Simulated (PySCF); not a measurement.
# CH2Se: NMR shieldings, spin-spin couplings, relativistic core levels, part 2 of 2

PySCF 2.14.0. Atoms count from 0. Earlier steps stand in the parts before.

### Step 6. NMR shieldings: PBE0/pcJ-1 Se:dyall-v2z, spin-free

What the job is given:

```
{"job": {"kind": "hnmr", "xc": "PBE0", "basis": {"default": "pcJ-1", "Se": "dyall-v2z"}, "rel": "sf"}, "charge": 0, "multiplicity": 1}
C     -0.051588     0.047313    -0.014692
Se     1.667448    -0.215807    -0.114110
H     -0.777085    -0.758951    -0.188035
H     -0.476529     1.030913     0.226730
```

With the program's defaults for keys left out, this is: PBE0/pcJ-1 Se:dyall-v2z GIAO NMR shielding, spin-free X2C, Gaussian nuclei, gas phase.

The program printed:

```text
spin-free SCF
coarse grid: 17456 points
cycle   1  E = -2468.8549881827  dE = -7.193e-03  |g| = 2.477e-01  |ddm| = 1.778e+00
cycle   2  E = -2468.8283903408  dE =  2.660e-02  |g| = 3.471e-01  |ddm| = 5.837e-01
cycle   3  E = -2468.8627248799  dE = -3.433e-02  |g| = 1.308e-01  |ddm| = 4.298e-01
cycle   4  E = -2468.8664057757  dE = -3.681e-03  |g| = 1.888e-02  |ddm| = 7.610e-02
cycle   5  E = -2468.8665005313  dE = -9.476e-05  |g| = 2.418e-03  |ddm| = 2.295e-02
cycle   6  E = -2468.8665006750  dE = -1.437e-07  |g| = 1.381e-03  |ddm| = 1.801e-03
final grid: 35032 points
cycle   7  E = -2468.8666289019  dE =  9.298e-07  |g| = 2.304e-03  |ddm| = 2.609e-03
cycle   8  E = -2468.8666233462  dE =  5.556e-06  |g| = 4.811e-03  |ddm| = 5.658e-03
cycle   9  E = -2468.8666302202  dE = -6.874e-06  |g| = 6.897e-04  |ddm| = 4.281e-03
cycle  10  E = -2468.8666302614  dE = -4.121e-08  |g| = 6.923e-05  |ddm| = 3.502e-04
cycle  11  E = -2468.8666302616  dE = -1.755e-10  |g| = 1.663e-05  |ddm| = 3.372e-05
converged SCF energy = -2468.8666302616
check of the scalar solution
cycle   1  E = -2468.8666302616  dE = -2.469e+03  |FDS-SDF| = 1.663e-05
cycle   2  E = -2468.8666302616  dE =  2.092e-11  |FDS-SDF| = 2.410e-05
converged, E = -2468.8666302616

Field gradients (au) and densities at the nuclei (bohr^-3)
atom        Vxx        Vyy        Vzz        centre      nuclear mean
  0 C     -0.1819    -0.3064     0.4884        126.023        126.021
  1 Se     2.1636     5.0109    -7.1745      36601.279      36553.029
  2 H     -0.1417    -0.1428     0.2845          0.467          0.467
  3 H     -0.1417    -0.1429     0.2846          0.467          0.467
without picture change
  1 Se                          -7.4035                     58353.208

Core orbital energies (eV)
atom   shell        mean    spread
  1 Se 1s       -12551.056   0.000
  1 Se 2s        -1627.231   0.000
  1 Se 3s         -221.802   0.000
  1 Se 4s          -20.292   0.000
  1 Se 2p        -1429.981   0.115
  1 Se 3p         -159.512   0.375
  1 Se 3d          -56.600   0.409

Shielding tensors (ppm)
atom      isotropic    diamagn.    paramagn.     s11        s22        s33       span
  0 C      -110.45      255.67     -366.12    -312.64    -181.82     163.12     475.76
  1 Se    -1724.18     3012.20    -4736.38   -6685.71    -785.47    2298.65    8984.35
  2 H        18.64       29.09      -10.45      10.19      21.70      24.02      13.82
  3 H        18.65       29.04      -10.39      10.19      21.68      24.09      13.90
```

It took 6.1 s on 1 thread of Arm Neoverse V1, shared host; peak memory 0.58 GiB.

### Step 7. NMR shieldings: PBE0/pcJ-1 Se:dyall-v2z, non-relativistic

What the job is given:

```
{"job": {"kind": "hnmr", "xc": "PBE0", "basis": {"default": "pcJ-1", "Se": "dyall-v2z"}, "rel": "nr"}, "charge": 0, "multiplicity": 1}
C     -0.051588     0.047313    -0.014692
Se     1.667448    -0.215807    -0.114110
H     -0.777085    -0.758951    -0.188035
H     -0.476529     1.030913     0.226730
```

Method: PBE0/pcJ-1 Se:dyall-v2z GIAO NMR shielding, non-relativistic, Gaussian nuclei, gas phase.

The program printed:

```text
non-relativistic SCF
coarse grid: 17456 points
cycle   1  E = -2440.4666377438  dE = -1.810e+01  |g| = 2.018e+00  |ddm| = 1.867e+00
cycle   2  E = -2440.4715967011  dE = -4.959e-03  |g| = 8.003e-01  |ddm| = 3.663e-01
cycle   3  E = -2440.4801574405  dE = -8.561e-03  |g| = 3.730e-01  |ddm| = 3.555e-01
cycle   4  E = -2440.4855589528  dE = -5.402e-03  |g| = 1.858e-01  |ddm| = 3.211e-01
cycle   5  E = -2440.4951921807  dE = -9.633e-03  |g| = 1.669e-02  |ddm| = 1.583e-01
cycle   6  E = -2440.4952231441  dE = -3.096e-05  |g| = 3.958e-03  |ddm| = 1.650e-02
cycle   7  E = -2440.4952272627  dE = -4.119e-06  |g| = 1.590e-04  |ddm| = 4.688e-03
final grid: 35032 points
cycle   8  E = -2440.4952241787  dE =  4.886e-09  |g| = 2.306e-04  |ddm| = 3.085e-04
cycle   9  E = -2440.4952241297  dE =  4.900e-08  |g| = 4.850e-04  |ddm| = 5.125e-04
cycle  10  E = -2440.4952241902  dE = -6.055e-08  |g| = 3.042e-05  |ddm| = 4.072e-04
cycle  11  E = -2440.4952241906  dE = -3.306e-10  |g| = 3.446e-06  |ddm| = 4.074e-05
converged SCF energy = -2440.4952241906
check of the scalar solution
cycle   1  E = -2440.4952241906  dE = -2.440e+03  |FDS-SDF| = 3.446e-06
cycle   2  E = -2440.4952241906  dE =  1.410e-11  |FDS-SDF| = 5.543e-06
converged, E = -2440.4952241906

Field gradients (au) and densities at the nuclei (bohr^-3)
atom        Vxx        Vyy        Vzz        centre      nuclear mean
  0 C     -0.1852    -0.3058     0.4909        125.448        125.445
  1 Se     1.9865     4.7799    -6.7664      26786.906      26766.531
  2 H     -0.1417    -0.1428     0.2845          0.467          0.467
  3 H     -0.1417    -0.1429     0.2846          0.467          0.467

Core orbital energies (eV)
atom   shell        mean    spread
  1 Se 1s       -12359.638   0.000
  1 Se 2s        -1583.043   0.000
  1 Se 3s         -214.507   0.000
  1 Se 4s          -19.893   0.000
  1 Se 2p        -1419.985   0.115
  1 Se 3p         -157.972   0.376
  1 Se 3d          -57.979   0.401

Shielding tensors (ppm)
atom      isotropic    diamagn.    paramagn.     s11        s22        s33       span
  0 C      -108.50      255.57     -364.07    -307.54    -182.91     164.94     472.48
  1 Se    -1548.50     2999.56    -4548.06   -6294.40    -639.21    2288.13    8582.52
  2 H        18.73       29.07      -10.34      10.49      21.65      24.06      13.57
  3 H        18.75       29.02      -10.27      10.49      21.63      24.13      13.64
```

It took 5.3 s on 1 thread of Arm Neoverse V1, shared host; peak memory 0.58 GiB.

### Step 8. Spin-spin couplings: PBE0/pcJ-1 Se:dyall-v2z, non-relativistic

What the job is given:

```
{"job": {"kind": "hj", "xc": "PBE0", "basis": {"default": "pcJ-1", "Se": "dyall-v2z"}, "rel": "nr", "atoms": [1]}, "charge": 0, "multiplicity": 1}
C     -0.051588     0.047313    -0.014692
Se     1.667448    -0.215807    -0.114110
H     -0.777085    -0.758951    -0.188035
H     -0.476529     1.030913     0.226730
```

Method: PBE0/pcJ-1 Se:dyall-v2z indirect spin-spin coupling, non-relativistic, Gaussian nuclei, gas phase.

The program printed:

```text
non-relativistic SCF
coarse grid: 17456 points
cycle   1  E = -2440.4666377438  dE = -1.810e+01  |g| = 2.018e+00  |ddm| = 1.867e+00
cycle   2  E = -2440.4715967011  dE = -4.959e-03  |g| = 8.003e-01  |ddm| = 3.663e-01
cycle   3  E = -2440.4801574405  dE = -8.561e-03  |g| = 3.730e-01  |ddm| = 3.555e-01
cycle   4  E = -2440.4855589528  dE = -5.402e-03  |g| = 1.858e-01  |ddm| = 3.211e-01
cycle   5  E = -2440.4951921807  dE = -9.633e-03  |g| = 1.669e-02  |ddm| = 1.583e-01
cycle   6  E = -2440.4952231441  dE = -3.096e-05  |g| = 3.958e-03  |ddm| = 1.650e-02
cycle   7  E = -2440.4952272627  dE = -4.119e-06  |g| = 1.590e-04  |ddm| = 4.688e-03
final grid: 35032 points
cycle   8  E = -2440.4952241787  dE =  4.886e-09  |g| = 2.306e-04  |ddm| = 3.085e-04
cycle   9  E = -2440.4952241297  dE =  4.900e-08  |g| = 4.850e-04  |ddm| = 5.125e-04
cycle  10  E = -2440.4952241902  dE = -6.055e-08  |g| = 3.042e-05  |ddm| = 4.072e-04
cycle  11  E = -2440.4952241906  dE = -3.306e-10  |g| = 3.446e-06  |ddm| = 4.074e-05
converged SCF energy = -2440.4952241906
two-component SCF
cycle   1  E = -2440.4952241906  dE = -2.440e+03  |FDS-SDF| = 3.446e-06
cycle   2  E = -2440.4952241905  dE =  1.864e-11  |FDS-SDF| = 5.544e-06
converged, E = -2440.4952241905

Indirect spin-spin couplings
  i        j     bonds      J/Hz   K/1e19 T2/J   anisotropy/Hz
  1  77Se   0  13C    1     -226.14     -390.74      -388.3
  1  77Se   2   1H    2       -4.99       -2.17       -60.1
  1  77Se   3   1H    2       -4.82       -2.09       -60.1
```

Run time: 13 s. Hardware: 1 thread of Arm Neoverse V1, shared host; peak memory 0.58 GiB.

### Step 9. Shieldings side by side

```
                                              run      Se1      C0    H3    H2   time
      step 3, PBE0/pcJ-1 Se:dyall-v2z, spin–orbit  -1302.4   -89.3   8.5   8.5   26 s
       step 6, PBE0/pcJ-1 Se:dyall-v2z, spin-free  -1724.2  -110.4  18.7  18.6  6.1 s
step 7, PBE0/pcJ-1 Se:dyall-v2z, non-relativistic  -1548.5  -108.5  18.8  18.7  5.3 s
```

### Step 10. Summary of results

This closing draws on all 2 parts.

| quantity | value |
| --- | --- |
| point group | C2v |
| rotational constants (main isotopes) | 289.36, 12.53, 12.01 GHz |
| energy from spin-orbit coupling (step 3, PBE0/pcJ-1 Se:dyall-v2z, spin–orbit) | -0.0646 Eh |
| shieldings (step 3, PBE0/pcJ-1 Se:dyall-v2z, spin–orbit) | C0 -89.3, Se1 -1302.4, H2 8.5, H3 8.5 ppm |
| surface potential, least and greatest | -0.88 V and 1.20 V |
| energy from spin-orbit coupling (step 4, PBE0/pcJ-1 Se:dyall-v2z, spin–orbit) | -0.0646 Eh |
| largest reduced coupling (step 4, PBE0/pcJ-1 Se:dyall-v2z, spin–orbit) | Se1–C0: J = -256.5 Hz, K = -443·10¹⁹ T²/J |
| Se1 3d5/2 binding energy (step 5, PBE0/pcJ-1 Se:dyall-v2z, spin–orbit) | 61.7 eV, 3d3/2 62.6 eV |
| energy from spin-orbit coupling (step 5, PBE0/pcJ-1 Se:dyall-v2z, spin–orbit) | -0.0646 Eh |
| shieldings (step 6, PBE0/pcJ-1 Se:dyall-v2z, spin-free) | C0 -110.4, Se1 -1724.2, H2 18.6, H3 18.7 ppm |
| shieldings (step 7, PBE0/pcJ-1 Se:dyall-v2z, non-relativistic) | C0 -108.5, Se1 -1548.5, H2 18.7, H3 18.8 ppm |
| largest reduced coupling (step 8, PBE0/pcJ-1 Se:dyall-v2z, non-relativistic) | Se1–C0: J = -226.1 Hz, K = -391·10¹⁹ T²/J |

In words: Relaxing lowered the energy by 0.027 eV in 5 steps; the close pair that moved most is C0–Se1, from 1.710 to 1.742 Å. In step 3, Se1 has the widest tensor, 8288 ppm. At PBE0/dyall-v2z+pcJ-1, counted by nearest atom on the grid, the HOMO lies on Se1 87 %, the LUMO on Se1 48 %; C0 37 %. Se1 moves most between the runs, by 422 ppm; the labels say what changes from run to run.
